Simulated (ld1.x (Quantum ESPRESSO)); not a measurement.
# A PAW potential for protactinium, from input to tests, part 2 of 2

Do these settings give a usable potential? It is generated, then checked for transferability, scattering, ghosts and hardness.

ld1.x (Quantum ESPRESSO) 7.5; LDA (PZ), scalar-relativistic. Step numbers count through all parts.

## (3) Configuration tests

File Pa.test.in:

```
 &input
   title='Pa', zed=91., rel=1, dft='PZ', iswitch=2,
   config='[Rn] 5f2 6d1 7s1 7p1'
 /
 &test
   file_pseudo='Pa.UPF', nconf=10,
   configts(1)='5f2 6s2 6p6 6d1 7s1 7p1',
   configts(2)='5f2 6s2 6p6 6d1 7s2 7p0',
   configts(3)='5f2 6s2 6p6 6d1 7s1 7p0',
   configts(4)='5f2 6s2 6p6 6d1 7s0 7p0',
   configts(5)='5f2 6s2 6p5 6d1 7s2 7p0',
   configts(6)='5f3 6s2 6p6 6d1 7s0 7p0',
   configts(7)='5f2 6s2 6p6 6d1.5 7s1.5 7p0',
   configts(8)='5f2 6s2 6p6 6d0 7s0 7p0',
   configts(9)='5f2 6s2 6p6 6d1 7s1 7p1', lsdts(9)=1,
   configts(10)='5f2 6s2 6p6 6d1 7s2 7p0', lsdts(10)=1
 /
```

Launch:

```console
$ ld1.x < Pa.test.in > Pa.test.out
```

Pa.test.out, the pseudopotential blocks, each with the warnings that came before it:

```text
     ---------------------- Testing the pseudopotential ----------------------

     Pa
     scalar relativistic calculation

     atomic number is 91.00   valence charge is 13.00
     dft =SLA  PZ   NOGX NOGC   lsd =0 sic =0 latt =0  beta=0.20 tr2=1.0E-14
     mesh =1291 r(mesh) = 100.90107 xmin = -7.00 dx = 0.01250

     n l     nl             e AE (Ry)        e PS (Ry)    De AE-PS (Ry)
     4 3     5F   1( 2.00)       -0.28023       -0.28017       -0.00006
     1 0     6S   1( 2.00)       -3.47352       -3.47348       -0.00004
     2 1     6P   1( 6.00)       -1.75386       -1.75381       -0.00005
     3 2     6D   1( 1.00)       -0.26127       -0.26126       -0.00002
     2 0     7S   1( 1.00)       -0.38001       -0.38001       -0.00001
     3 1     7P   1( 1.00)       -0.13800       -0.13801        0.00000

     eps = 7.2E-15  iter = 12

     Etot =  -54384.302684 Ry,  -27192.151342 Ha, -739936.133028 eV
     Etotps =  -968.329473 Ry,    -484.164736 Ha,  -13174.793650 eV

     Ekin =     178.602164 Ry,      89.301082 Ha,    2430.006236 eV
     Encl =    -319.113393 Ry,    -159.556696 Ha,   -4341.758895 eV
     Ehrt =      70.379850 Ry,      35.189925 Ha,     957.566642 eV
     Ecxc =    -898.198094 Ry,    -449.099047 Ha,  -12220.607634 eV

     ---------------------- End of pseudopotential test ----------------------

     Warning: n=1, l=0 expected 0 nodes, found 1
     Warning: n=2, l=1 expected 0 nodes, found 1
     ---------------------- Testing the pseudopotential ----------------------

     Pa
     [...]
     n l     nl             e AE (Ry)        e PS (Ry)    De AE-PS (Ry)
     4 3     5F   1( 2.00)       -0.18340       -0.19413        0.01073  !
     1 0     6S   1( 2.00)       -3.37377       -3.38478        0.01101  !
     2 1     6P   1( 6.00)       -1.65556       -1.66941        0.01385  !
     3 2     6D   1( 1.00)       -0.18422       -0.18521        0.00099
     2 0     7S   1( 2.00)       -0.31787       -0.31745       -0.00042
     3 1     7P   1( 0.00)       -0.09107       -0.08730       -0.00378

     eps = 9.7E-15  iter = 36

     Etot =  -54384.536452 Ry,  -27192.268226 Ha, -739939.313607 eV
     Etotps =  -968.565115 Ry,    -484.282557 Ha,  -13177.999718 eV
     dEtot_ae =      -0.233768 Ry
     dEtot_ps =      -0.235642 Ry,   Delta E=       0.001873 Ry

     [...]
     ---------------------- End of pseudopotential test ----------------------

     ---------------------- Testing the pseudopotential ----------------------

     Pa
     [...]
     n l     nl             e AE (Ry)        e PS (Ry)    De AE-PS (Ry)
     4 3     5F   1( 2.00)       -0.62280       -0.62220       -0.00060
     1 0     6S   1( 2.00)       -3.81711       -3.81923        0.00212
     2 1     6P   1( 6.00)       -2.09756       -2.10200        0.00443
     3 2     6D   1( 1.00)       -0.58998       -0.58971       -0.00027
     2 0     7S   1( 1.00)       -0.69057       -0.69495        0.00438
     3 1     7P   1( 0.00)       -0.40003       -0.39751       -0.00252

     eps = 4.0E-15  iter = 24

     Etot =  -54384.036223 Ry,  -27192.018112 Ha, -739932.507641 eV
     Etotps =  -968.062985 Ry,    -484.031492 Ha,  -13171.167897 eV
     dEtot_ae =       0.266461 Ry
     dEtot_ps =       0.266488 Ry,   Delta E=      -0.000027 Ry

     [...]
     ---------------------- End of pseudopotential test ----------------------

     ---------------------- Testing the pseudopotential ----------------------

     Pa
     [...]
     n l     nl             e AE (Ry)        e PS (Ry)    De AE-PS (Ry)
     4 3     5F   1( 2.00)       -1.12585       -1.10467       -0.02118  !
     1 0     6S   1( 2.00)       -4.32604       -4.30932       -0.01672  !
     2 1     6P   1( 6.00)       -2.60175       -2.59532       -0.00642  !
     3 2     6D   1( 1.00)       -1.04514       -1.04178       -0.00336
     2 0     7S   1( 0.00)       -1.09359       -1.09621        0.00261
     3 1     7P   1( 0.00)       -0.73805       -0.70188       -0.03618  !

     eps = 7.2E-15  iter = 29

     Etot =  -54383.145625 Ry,  -27191.572813 Ha, -739920.390442 eV
     Etotps =  -967.166547 Ry,    -483.583274 Ha,  -13158.971239 eV
     dEtot_ae =       1.157059 Ry
     dEtot_ps =       1.162926 Ry,   Delta E=      -0.005867 Ry

     [...]
     ---------------------- End of pseudopotential test ----------------------

     ---------------------- Testing the pseudopotential ----------------------

     Pa
     [...]
     n l     nl             e AE (Ry)        e PS (Ry)    De AE-PS (Ry)
     4 3     5F   1( 2.00)       -0.86577       -0.91044        0.04467  !
     1 0     6S   1( 2.00)       -4.06819       -4.09650        0.02830  !
     2 1     6P   1( 5.00)       -2.31312       -2.32749        0.01437  !
     3 2     6D   1( 1.00)       -0.71751       -0.73093        0.01342  !
     2 0     7S   1( 2.00)       -0.77123       -0.76022       -0.01101  !
     3 1     7P   1( 0.00)       -0.44735       -0.44710       -0.00024

     eps = 4.0E-16  iter = 25

     Etot =  -54382.564186 Ry,  -27191.282093 Ha, -739912.479563 eV
     Etotps =  -966.574975 Ry,    -483.287488 Ha,  -13150.922492 eV
     dEtot_ae =       1.738498 Ry
     dEtot_ps =       1.754498 Ry,   Delta E=      -0.016000 Ry

     [...]
     ---------------------- End of pseudopotential test ----------------------

     ---------------------- Testing the pseudopotential ----------------------

     Pa
     [...]
     n l     nl             e AE (Ry)        e PS (Ry)    De AE-PS (Ry)
     4 3     5F   1( 3.00)       -0.37105       -0.33034       -0.04070  !
     1 0     6S   1( 2.00)       -3.55590       -3.51437       -0.04154  !
     2 1     6P   1( 6.00)       -1.88442       -1.86567       -0.01875  !
     3 2     6D   1( 1.00)       -0.47632       -0.48054        0.00422
     2 0     7S   1( 0.00)       -0.61269       -0.64572        0.03303  !
     3 1     7P   1( 0.00)       -0.35155       -0.37426        0.02271  !

     eps = 9.9E-15  iter = 26

     Etot =  -54383.878447 Ry,  -27191.939224 Ha, -739930.360991 eV
     Etotps =  -967.855543 Ry,    -483.927771 Ha,  -13168.345504 eV
     dEtot_ae =       0.424237 Ry
     dEtot_ps =       0.473930 Ry,   Delta E=      -0.049693 Ry

     [...]
     ---------------------- End of pseudopotential test ----------------------

     ---------------------- Testing the pseudopotential ----------------------

     Pa
     [...]
     n l     nl             e AE (Ry)        e PS (Ry)    De AE-PS (Ry)
     4 3     5F   1( 2.00)       -0.15395       -0.15292       -0.00103
     1 0     6S   1( 2.00)       -3.34183       -3.34325        0.00142
     2 1     6P   1( 6.00)       -1.62603       -1.63122        0.00519  !
     3 2     6D   1( 1.50)       -0.16694       -0.16609       -0.00085
     2 0     7S   1( 1.50)       -0.30638       -0.30854        0.00216
     3 1     7P   1( 0.00)       -0.08653       -0.08456       -0.00197

     eps = 7.4E-15  iter = 35

     Etot =  -54384.468232 Ry,  -27192.234116 Ha, -739938.385418 eV
     Etotps =  -968.496411 Ry,    -484.248205 Ha,  -13177.064957 eV
     dEtot_ae =      -0.165548 Ry
     dEtot_ps =      -0.166938 Ry,   Delta E=       0.001390 Ry

     [...]
     ---------------------- End of pseudopotential test ----------------------

     ---------------------- Testing the pseudopotential ----------------------

     Pa
     [...]
     n l     nl             e AE (Ry)        e PS (Ry)    De AE-PS (Ry)
     4 3     5F   1( 2.00)       -1.80143       -1.80619        0.00476
     1 0     6S   1( 2.00)       -5.01334       -5.02015        0.00681  !
     2 1     6P   1( 6.00)       -3.26889       -3.27907        0.01018  !
     3 2     6D   1( 0.00)       -1.62430       -1.62761        0.00331
     2 0     7S   1( 0.00)       -1.58234       -1.57063       -0.01171  !
     3 1     7P   1( 0.00)       -1.14716       -1.01739       -0.12977  !

     eps = 1.8E-15  iter = 21

     Etot =  -54381.815892 Ry,  -27190.907946 Ha, -739902.298498 eV
     Etotps =  -965.837353 Ry,    -482.918677 Ha,  -13140.886635 eV
     dEtot_ae =       2.486792 Ry
     dEtot_ps =       2.492120 Ry,   Delta E=      -0.005328 Ry

     [...]
     ---------------------- End of pseudopotential test ----------------------
```

2 tests gave no usable energy difference; the test run stopped with "negative rho".

Excitation and ionisation energies from 5f2 6s2 6p6 6d1 7s1 7p1, with the error of the potential. A star marks tests that logged a warning.

```csv
valence configuration,charge,ΔE all-electron (eV),error AE − PS (meV)
5f2 6s2 6p6 6d1 7s2 7p0 *,0,-3.181,+25
5f2 6s2 6p6 6d1 7s1 7p0,+1,3.625,-0.4
5f2 6s2 6p6 6d1 7s0 7p0,+2,15.743,-80
5f2 6s2 6p5 6d1 7s2 7p0,+1,23.653,-218
5f3 6s2 6p6 6d1 7s0 7p0,+1,5.772,-676
5f2 6s2 6p6 6d1.5 7s1.5 7p0,0,-2.252,+19
5f2 6s2 6p6 6d0 7s0 7p0,+3,33.835,-72
```

## (4) Logarithmic derivatives

Taken from the files of the generation run. The phase is arctan(r·u′/u) with u = r·R, unwrapped, with energies in Ry. A pole is an energy at which the radial function vanishes at the test radius. The pseudo phase is shifted by a multiple of π to meet the all-electron one at the reference energy. Levels narrower than the energy grid can be missing from the poles. Left out: s, p, where the overlap operator is not positive , so their phases aren't trusted. The last column is the largest difference on the grid between −1 and +1 Ry.

| channel | radius (bohr) | reference (Ry) | poles AE | poles PS | window around the reference with phases within 0.05 rad (Ry) | largest difference near zero (rad) |
| --- | --- | --- | --- | --- | --- | --- |
| d | 3.75 | -0.26 | 0.17, 3.77 | 0.17, 3.00, 4.09 | below 2.9 | 0.000 |
| f | 3.75 | -0.28 | -0.23, 2.34 | -0.23, 2.34 | the whole range | 0.002 |

Phases (rad) along the scan:

```tsv
E (Ry)	f AE	f PS	d AE	d PS
-5.00	1.454	1.454	1.448	1.448
-4.48	1.448	1.448	1.441	1.441
-3.96	1.440	1.440	1.432	1.432
-3.44	1.431	1.431	1.420	1.420
-2.92	1.420	1.420	1.406	1.406
-2.40	1.406	1.406	1.386	1.386
-1.88	1.387	1.387	1.356	1.356
-1.36	1.358	1.358	1.302	1.302
-0.84	1.304	1.304	1.157	1.157
-0.32	0.183	0.185	-0.517	-0.517
0.20	-1.924	-1.924	-1.585	-1.585
0.72	-2.412	-2.412	-1.763	-1.763
1.24	-4.141	-4.141	-2.015	-2.016
1.76	-4.571	-4.571	-3.359	-3.393
2.28	-4.702	-4.702	-4.399	-4.421
2.80	-4.788	-4.788	-4.588	-4.627
3.32	-4.893	-4.893	-4.667	-7.694
3.84	-5.181	-5.182	-4.719	-7.828
4.36	-7.055	-7.057	-4.763	-7.877
4.88	-7.633	-7.633	-4.814	-7.921
```

## (5) Cutoff and ghost test in a Bessel basis

A separate test, outside the generator: the pseudo-atom's Hamiltonian at the reference potential is diagonalised in spherical Bessel functions j_l(qr) that vanish at 20 bohr, with q² up to the cutoff.

No cutoffs are read. The overlap operator is not positive in s, p (lowest eigenvalue -0.741), so the test is not defined there. The ghost test is not conclusive.

## (6) Summary of results

This closing draws on all 2 parts.

| quantity | value |
| --- | --- |
| cutoffs | not determined |
| bound ghosts | not determined |
| largest test error (AE − PS) | -676 meV, for 5f3 6s2 6p6 6d1 7s0 7p0 (2 tests unsolved) |
| largest phase difference near zero energy, channels read | 0.002 rad |
| lowest eigenvalue of the overlap (Bessel basis) | -0.741 (p) |

What this shows: The overlap operator is not positive definite in s, p, so a plane-wave run would break down once the basis is large enough. The worst unpolarised test, 5f3 6s2 6p6 6d1 7s0 7p0, is off by 676 meV on 5.8 eV; by total energies transferability rates as poor. No cutoffs are read. Ghosts could not be judged. Near zero energy the phases of the channels with partial waves that could be evaluated agree within 0.002 rad. All of this concerns the isolated atom, not yet a solid.

Cost: the calculation behind this needed 3.3 s of wall time on one thread (processor not recorded).
